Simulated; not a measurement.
# ZnGe2N2: what a guessed cell relaxes into, part 4 of 4

Where does this trial cell of ZnGe2N2 go when cell and atoms are let free?

DFT PBE, scalar-relativistic, plane waves, PAW. Earlier steps stand in the parts before.

### 5 Changing settings: xc revpbe, occupations.method methfessel_paxton, occupations.width 0.025, ecutwfc left out

input.yaml reads:

```yaml
crystal:
  lattice:
    - [-1.9322245753, 1.9322245753, 4.306617964]
    - [1.9322245753, -1.9322245753, 4.306617964]
    - [1.9322245753, 1.9322245753, -4.306617964]
  atoms:
    - { symbol: Zn, position: [0.5, 0.5, 0.0] }
    - { symbol: Ge, position: [0.1619626762, 0.1619626762, 0.0] }
    - { symbol: Ge, position: [0.8380373238, 0.8380373238, 0.0] }
    - { symbol: "N", position: [0.75, 0.25, 0.5] }
    - { symbol: "N", position: [0.25, 0.75, 0.5] }
kpoints:
  mp_grid: { grid: [14, 14, 14] }
hamiltonian:
  xc: revpbe
scf:
  occupations: { method: methfessel_paxton, width: 0.025 }
output:
  forces: true
  eigenvalues: true
  stress: true
```

Run with:

```console
$ dft run input.yaml --threads 1 --pin off --max-ram 2560MiB --backend cpu --events-out ev --progress --plain --runs-dir out
```

Log, shortened:

```text
Warning: RAYON_NUM_THREADS=1 ignored (pool sized by the plan → 1); use --threads N
[...]
Pseudopotentials: kind: paw
Pseudopotential: Zn, paw, valence charge 12, recommended cutoff 420 eV (normal), Zn.paw
Pseudopotential: Ge, paw, valence charge 14, recommended cutoff 420 eV (normal), Ge.paw
Pseudopotential: N, paw, valence charge 5, recommended cutoff 420 eV (normal), N.paw
Functional definition: revPBE
[...]
Crystal: 5 atoms, lattice volume = 64.315 Å³
[...]
  atom   2  Ge    -0.00000000     0.00000000    -0.08292362
  atom   3  Ge     0.00000000     0.00000000     0.08292362
  atom   4  N      0.00000000    -0.00000000     0.00000000
  atom   5  N     -0.00000000     0.00000000    -0.00000000
[...]
--- Stress (GPa, compression-positive) ---
        2.231618       0.000000      -0.000000
        0.000000       2.231618       0.000000
       -0.000000       0.000000       1.959937
  P = ⅓ Tr σ = 2.1411 GPa (21.411 kbar)
--- Band table (eV; the first three rows and the last of 244) ---
[...]
```

It took 17 s on 1 thread of Intel Xeon Platinum 8488C (Sapphire Rapids), shared host; peak memory 0.66 GiB.

| run | ending | energy change | pressure (GPa) | gap (eV) | force (eV/Å) | cycles | time |
| --- | --- | --- | --- | --- | --- | --- | --- |
| step 4 | converged | - | 0.0 | 0.00 | 0.00 | - | 9.4 min |
| variant | converged | not comparable | 2.1 | 0.00 | 0.08 | 8 | 17 s |

A change of functional puts the total energy on another scale; the pressure goes from 0.0 to 2.1 GPa and the largest force goes from 0.00 to 0.08 eV/Å. The smearing changed too.

### 6 Relaxation repeated from the relaxed cell

input.yaml reads:

```yaml
crystal:
  lattice:
    - [-1.9322245753, 1.9322245753, 4.306617964]
    - [1.9322245753, -1.9322245753, 4.306617964]
    - [1.9322245753, 1.9322245753, -4.306617964]
  atoms:
    - { symbol: Zn, position: [0.5, 0.5, 0.0] }
    - { symbol: Ge, position: [0.1619626762, 0.1619626762, 0.0] }
    - { symbol: Ge, position: [0.8380373238, 0.8380373238, 0.0] }
    - { symbol: "N", position: [0.75, 0.25, 0.5] }
    - { symbol: "N", position: [0.25, 0.75, 0.5] }
basis:
  ecutwfc: 420
kpoints:
  mp_grid: { grid: [14, 14, 14] }
hamiltonian:
  xc: pbe
scf:
  occupations: { method: gaussian, width: 0.1 }
output:
  forces: true
  stress: true
  eigenvalues: true
relax:
  adjacent_minimum: "off"
  f_tol: 0.01
  max_steps: 80
  cell: { stress_tol: 0.05 }
```

Run with:

```console
$ dft run input.yaml --threads 1 --pin off --max-ram 2560MiB --backend cpu --events-out ev --progress --plain --runs-dir out
```

Log, shortened:

```text
Warning: RAYON_NUM_THREADS=1 ignored (pool sized by the plan → 1); use --threads N
[...]
[... 5 set-up lines as earlier in the session ...]
[...]
Crystal: 5 atoms, lattice volume = 64.315 Å³
[...]
  cell:  # Å, volume = 64.3149 Å³
    - [-1.9322245753, 1.9322245753, 4.306617964]
    - [1.9322245753, -1.9322245753, 4.306617964]
    - [1.9322245753, 1.9322245753, -4.306617964]
  atoms:
    - { symbol: Zn, position: [0.5, 0.5, 0.0] }
    - { symbol: Ge, position: [0.1619626762, 0.1619626762, 0.0] }
    - { symbol: Ge, position: [0.8380373238000001, 0.8380373238000001, 0.0] }
    - { symbol: N, position: [0.7499999999999999, 0.25000000000000006, 0.49999999999999994] }
    - { symbol: N, position: [0.25000000000000006, 0.7499999999999999, 0.49999999999999994] }
```

Wall time 36 s (1 thread of Intel Xeon Platinum 8488C (Sapphire Rapids), shared host); peak memory 0.71 GiB.

Step by step:

```
step  energy from step 1 (eV/cell)  largest force component (eV/Å)  pressure (GPa)  volume (Å³)
   1                        0.0000                          0.0011            0.01        64.31
   2                        0.0000                          0.0011            0.01        64.31
```

Step 1 is the start. Step 2 repeats the geometry before it on a plane-wave basis chosen anew for that cell, so its energy need not be comparable with the rows above.

Lengths and angles in the start's conventional setting:

|  | before | after | change |
| --- | --- | --- | --- |
| a (Å) | 3.864 | 3.864 | 0.0 % |
| b (Å) | 3.864 | 3.864 | 0.0 % |
| c (Å) | 8.613 | 8.613 | 0.0 % |
| volume (Å³/atom) | 12.86 | 12.86 | 0.0 % |
| shortest distance (Å) | 2.076 | 2.076 | 0.0 % |
| space group (0.01 Å) | I4/mmm | I4/mmm | same |

Forces and stress were held to the start's 16 operations: a distortion of lower symmetry was not tested.

### 7 The same system, input altered

Edit input.yaml of step 6 so:

```diff
@@ -19,6 +19,8 @@
   occupations: { method: gaussian, width: 0.1 }
+  convergence: { dr2_threshold: 1.0e-16 }
+  max_iter: 75
 output:
   forces: true
+  eigenvalues: true
   stress: true
-  eigenvalues: true
 relax:
```

Run with:

```console
$ dft run input.yaml --threads 1 --pin off --max-ram 2560MiB --backend cpu --events-out ev --progress --plain --runs-dir out
```

Log, shortened:

```text
Warning: RAYON_NUM_THREADS=1 ignored (pool sized by the plan → 1); use --threads N
[...]
[... 5 set-up lines as earlier in the session ...]
[...]
Crystal: 5 atoms, lattice volume = 64.315 Å³
[...]
  cell:  # Å, volume = 64.3149 Å³
    - [-1.9322245753, 1.9322245753, 4.306617964]
    - [1.9322245753, -1.9322245753, 4.306617964]
    - [1.9322245753, 1.9322245753, -4.306617964]
  atoms:
    - { symbol: Zn, position: [0.5, 0.5, 0.0] }
    - { symbol: Ge, position: [0.1619626762, 0.1619626762, 0.0] }
    - { symbol: Ge, position: [0.8380373238000001, 0.8380373238000001, 0.0] }
    - { symbol: N, position: [0.7499999999999999, 0.25000000000000006, 0.49999999999999994] }
    - { symbol: N, position: [0.25000000000000006, 0.7499999999999999, 0.49999999999999994] }
```

Run time: 56 s. Hardware: 1 thread of Intel Xeon Platinum 8488C (Sapphire Rapids), shared host; peak memory 0.7 GiB.

### 8 A look at that input

This run ends as converged. Convergence says nothing about whether the input makes sense.

The suspect setting: scf.convergence.dr2_threshold is 1.0e-16. The risk: threshold needlessly tight. Here it did no harm, as the sound run's energy shows (within 1 meV an atom).

To undo it: delete scf.convergence.dr2_threshold (the default then holds).

| run | ending | energy change | pressure (GPa) | gap (eV) | force (eV/Å) | cycles | time |
| --- | --- | --- | --- | --- | --- | --- | --- |
| step 6 | converged | 0 | 0.0 | 0.00 | 0.00 | - | 36 s |
| altered | converged | 0.0 meV/atom | 0.0 | 0.00 | 0.00 | - | 56 s |

With the changed convergence setting the energy agrees within 0.5 meV/atom. Cost: 56 s against 36 s.

### 9 What came out

This closing draws on all 4 parts. Changes of volume or cell count from the first structure of part 1.

```
                                                              quantity                                                                      value
                                symmetry at the end (tolerance 0.05 Å)                                               space group I4/mmm (No. 139)
                                                     conventional cell  a = 3.864 Å, b = 3.864 Å, c = 8.613 Å, α = 90.00°, β = 90.00°, γ = 90.00°
                                                                volume                                                              12.86 Å³/atom
energy over the elements (uncorrected; H, N, O, F and Cl as molecules)                                                              +0.63 eV/atom
                                                       gap on the mesh                                                               none (metal)
```

**Reading.** The space group I4/mmm (No. 139) is kept, and the volume per atom shrinks by 4.5 % from the first guess. With a positive formation energy it can't be a ground state. No finished test with a distortion of lower symmetry is shown, so the end may be a saddle point.
